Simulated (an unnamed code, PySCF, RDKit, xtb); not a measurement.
# [GeSiNH6]+: from the formula to a structure, part 3 of 3

Task: start from the formula [GeSiNH6]+ (charge +1), draw up candidate structures, narrow them down in stages, and characterise the one that lies lowest at 298.15 K.

xtb, the unnamed code and PySCF; isolated molecules. Earlier steps stand in the parts before.

## (17) NMR shieldings (GIAO PBE0/pcSseg-1)

An in-house driver calls PySCF's response routines at GIAO PBE0/pcSseg-1; it has no typed input.

Output:

```text
coarse grid: 33784 points
cycle   1  E = -2423.8385862934  dE = -3.870e-01  |g| = 9.014e-01  |ddm| = 2.746e+00
cycle   2  E = -2423.7755125621  dE =  6.307e-02  |g| = 1.003e+00  |ddm| = 1.018e+00
cycle   3  E = -2423.8974983410  dE = -1.220e-01  |g| = 2.214e-01  |ddm| = 6.876e-01
cycle   4  E = -2423.9083559183  dE = -1.086e-02  |g| = 5.778e-02  |ddm| = 1.554e-01
cycle   5  E = -2423.9087933073  dE = -4.374e-04  |g| = 5.528e-03  |ddm| = 3.215e-02
cycle   6  E = -2423.9087987696  dE = -5.462e-06  |g| = 1.738e-03  |ddm| = 8.406e-03
final grid: 68192 points
cycle   7  E = -2423.9087743921  dE = -1.498e-07  |g| = 1.725e-03  |ddm| = 4.175e-03
cycle   8  E = -2423.9087743869  dE =  5.193e-09  |g| = 1.919e-03  |ddm| = 3.823e-03
cycle   9  E = -2423.9087750665  dE = -6.796e-07  |g| = 2.822e-04  |ddm| = 1.784e-03
cycle  10  E = -2423.9087750821  dE = -1.557e-08  |g| = 5.894e-05  |ddm| = 2.084e-04
cycle  11  E = -2423.9087750828  dE = -6.776e-10  |g| = 4.331e-06  |ddm| = 3.656e-05
converged SCF energy = -2423.9087750828

GIAO shielding tensors (ppm)
atom      isotropic    diamagn.    paramagn.     s11        s22        s33       span
  0 Ge    1638.469    2759.777   -1121.308   1606.898   1639.097   1669.411     62.513
  1 N      109.245     320.098    -210.853    -51.643    154.081    225.297    276.939
  2 Si     121.787     880.073    -758.285   -122.879    178.963    309.278    432.157
  3 H       24.617      31.768      -7.151     20.677     22.541     30.633      9.956
  4 H       24.508      26.005      -1.497     20.233     20.477     32.813     12.580
  5 H       24.158      25.587      -1.430     21.222     21.736     29.514      8.292
  6 H       26.510      27.114      -0.605     20.455     21.069     38.005     17.551
  7 H       26.712      29.175      -2.463     20.092     22.085     37.959     17.867
  8 H       26.510      27.483      -0.973     20.457     21.070     38.003     17.545
```

Isotropic shieldings (absolute, not shifts):

| atoms | shielding (ppm) |
| --- | --- |
| Ge1 | 1638.5 |
| N2 | 109.2 |
| Si3 | 121.8 |
| H4 | 24.62 |
| H5 | 24.51 |
| H6 | 24.16 |
| H7 | 26.51 |
| H8 | 26.71 |
| H9 | 26.51 |

## (18) One electron fewer at the same geometry (PBE0/def2-TZVPD)

input.yaml reads:

```yaml
crystal:
  periodic: [false, false, false]
  atoms:
    - {symbol: Ge, position_ang: [-0.833891, 1.511424, 0.904180]}
    - {symbol: "N", position_ang: [1.000675, -1.538397, 1.021459]}
    - {symbol: Si, position_ang: [0.068101, -0.479139, 1.901421]}
    - {symbol: H, position_ang: [1.237804, -1.410723, 0.038716]}
    - {symbol: H, position_ang: [1.401364, -2.393374, 1.407708]}
    - {symbol: H, position_ang: [-0.086196, -0.958116, 3.297370]}
    - {symbol: H, position_ang: [-0.245179, 2.642718, 1.747300]}
    - {symbol: H, position_ang: [-0.337598, 1.470713, -0.540467]}
    - {symbol: H, position_ang: [-2.345677, 1.347205, 1.061973]}
basis:
  gaussian:
    orbitals: def2-TZVPD
total_charge: 2
magnetization:
  spin_polarized: true
  initial_magnetization: 1
hamiltonian:
  xc: pbe0
```

Started as:

```
dft run input.yaml --threads 2 --pin off --max-ram 4350MiB --events-out events.jsonl --progress --plain --runs-dir runs
```

Output, cut to the lines that bear on the results:

```text
Warning: RAYON_NUM_THREADS=2 ignored (pool sized by the plan → 2); use --threads N
Functional definition: PBE0
  name "PBE0"
[...]
1207 factors; their error is unknown
[...]
mean field -65949.21093763 eV, -2423.5887999771 hartree, gradient 2.9e-6 eV, S^2 0.757810; 7 other end points of the search recorded, 0 dependent functions left out
reference -65949.21097224 eV, -2423.5888012492 hartree; 29, 28 occupied and 159, 160 virtual orbitals, 1207 factors
Total energy: -65949.21097224 eV, -2423.5888012492 hartree
```

Run time: 21 s. Hardware: 2 threads of Intel Xeon 6975P-C (Granite Rapids), shared host; peak memory 0.86 GiB.

Difference from the parent: 16.19 eV.

## (19) One electron more at the same geometry (PBE0/def2-TZVPD)

input.yaml reads:

```yaml
crystal:
  periodic: [false, false, false]
  atoms:
    - symbol: Ge
      position_ang: [-0.833891, 1.511424, 0.904180]
    - symbol: "N"
      position_ang: [1.000675, -1.538397, 1.021459]
    - symbol: Si
      position_ang: [0.068101, -0.479139, 1.901421]
    - symbol: H
      position_ang: [1.237804, -1.410723, 0.038716]
    - symbol: H
      position_ang: [1.401364, -2.393374, 1.407708]
    - symbol: H
      position_ang: [-0.086196, -0.958116, 3.297370]
    - symbol: H
      position_ang: [-0.245179, 2.642718, 1.747300]
    - symbol: H
      position_ang: [-0.337598, 1.470713, -0.540467]
    - symbol: H
      position_ang: [-2.345677, 1.347205, 1.061973]
basis:
  gaussian:
    orbitals: def2-TZVPD
magnetization:
  spin_polarized: true
  initial_magnetization: 1
hamiltonian:
  xc: pbe0
scf:
  lower_state_search: "off"
```

Started as:

```
dft run input.yaml --threads 2 --pin off --max-ram 4350MiB --events-out events.jsonl --progress --plain --runs-dir runs
```

Output, cut to the lines that bear on the results:

```text
Warning: RAYON_NUM_THREADS=2 ignored (pool sized by the plan → 2); use --threads N
Functional definition: PBE0
  name "PBE0"
[...]
1207 factors; their error is unknown
[...]
mean field -65971.13635445 eV, -2424.3945441839 hartree, gradient 4.2e-6 eV, S^2 0.758129; 0 other end points of the search recorded, 0 dependent functions left out
reference -65971.13639129 eV, -2424.3945455375 hartree; 30, 29 occupied and 158, 159 virtual orbitals, 1207 factors
Total energy: -65971.13639129 eV, -2424.3945455375 hartree
Checks for a lower state left out: stability, starts, cluster_reference, orbital_swaps, neighbouring_geometries, increment
```

It took 2.7 s on 2 threads of Intel Xeon 6975P-C (Granite Rapids), shared host; peak memory 0.53 GiB.

Parent less the species with the added electron: 5.74 eV.

## (20) The triplet at the same geometry (PBE0/def2-TZVPD)

Changes to input.yaml since step 19:

```diff
@@ -24,8 +24,7 @@
     orbitals: def2-TZVPD
+total_charge: 1
 magnetization:
   spin_polarized: true
-  initial_magnetization: 1
+  initial_magnetization: 2
 hamiltonian:
   xc: pbe0
-scf:
-  lower_state_search: "off"
```

Started as:

```
dft run input.yaml --threads 2 --pin off --max-ram 4350MiB --events-out events.jsonl --progress --plain --runs-dir runs
```

Output, cut to the lines that bear on the results:

```text
Warning: RAYON_NUM_THREADS=2 ignored (pool sized by the plan → 2); use --threads N
Functional definition: PBE0
  name "PBE0"
[...]
1207 factors; their error is unknown
[...]
mean field -65961.11997587 eV, -2424.0264490603 hartree, gradient 8.0e-6 eV, S^2 2.007434; 2 other end points of the search recorded, 0 dependent functions left out
reference -65961.12000981 eV, -2424.0264503077 hartree; 30, 28 occupied and 158, 160 virtual orbitals, 1207 factors
Total energy: -65961.12000981 eV, -2424.0264503077 hartree
```

Wall time 14 s (2 threads of Intel Xeon 6975P-C (Granite Rapids), shared host); peak memory 0.63 GiB.

It lies 4.28 eV above the singlet.

## (21) What came out

What follows sums up all 3 parts.

```
                                                       quantity                                                                                value
                                         lowest structure found                                                      [NH2+]=[SiH][GeH3], singlet, Cs
                                                  next finalist                              [NH2]1[SiH3][GeH]1 ‡, singlet, 2.3 kcal/mol higher in G
                      share at equilibrium, among the finalists                                                                               97.2 %
                                                         funnel  43 starts, 35 minima at GFN2-xTB, 20 screening runs, 1 rescued, 6 relaxed, 4 ranked
harmonic wavenumbers, lowest and highest (PBE0-D3(BJ)/def2-SVP)                                                                     53 and 3657 cm⁻¹
                            rotational constants, same geometry                                                        0.6287, 0.06983, 0.06444 cm⁻¹
                                  HOMO energy (PBE0/def2-TZVPD)                                                                            -14.06 eV
                                  LUMO energy (PBE0/def2-TZVPD)                                                                             -7.57 eV
                                HOMO–LUMO gap (PBE0/def2-TZVPD)                                                                              6.49 eV
                         lowest excitation (TD-B3LYP/def2-SVPD)                                                                  5.04 eV (f = 0.006)
                   strongest of the states computed, same level                                                                  5.90 eV (f = 0.111)
            lowest triplet excitation, same level, Tamm-Dancoff                                                                              4.29 eV
                                     vertical ionisation energy                                                                             16.19 eV
                 vertical recombination energy (electron added)                                                                              5.74 eV
                                  vertical triplet less singlet                                                                             +4.28 eV
```

What this shows: The search ends on `[NH2+]=[SiH][GeH3]`. The margin, 2.3 kcal/mol, is modest. HF/def2-TZVP already puts its bonding pattern lowest among the structures in one piece; PBE0-D3(BJ)/def2-SVP favours the singlet [SiH3][NH2+][GeH]; MP2/def2-TZVP favours the singlet [NH2][SiH2][GeH2] ‡. 2 minima inside the window were never screened. Lowest found is not proven lowest: the search is finite, and each finalist counts with one conformer. Patterns outside the rules of the enumeration were met only by chance.

‡ marks the bonded skeleton alone, with all bonds drawn single: no Lewis structure was assigned that passes a check against the bond lengths.
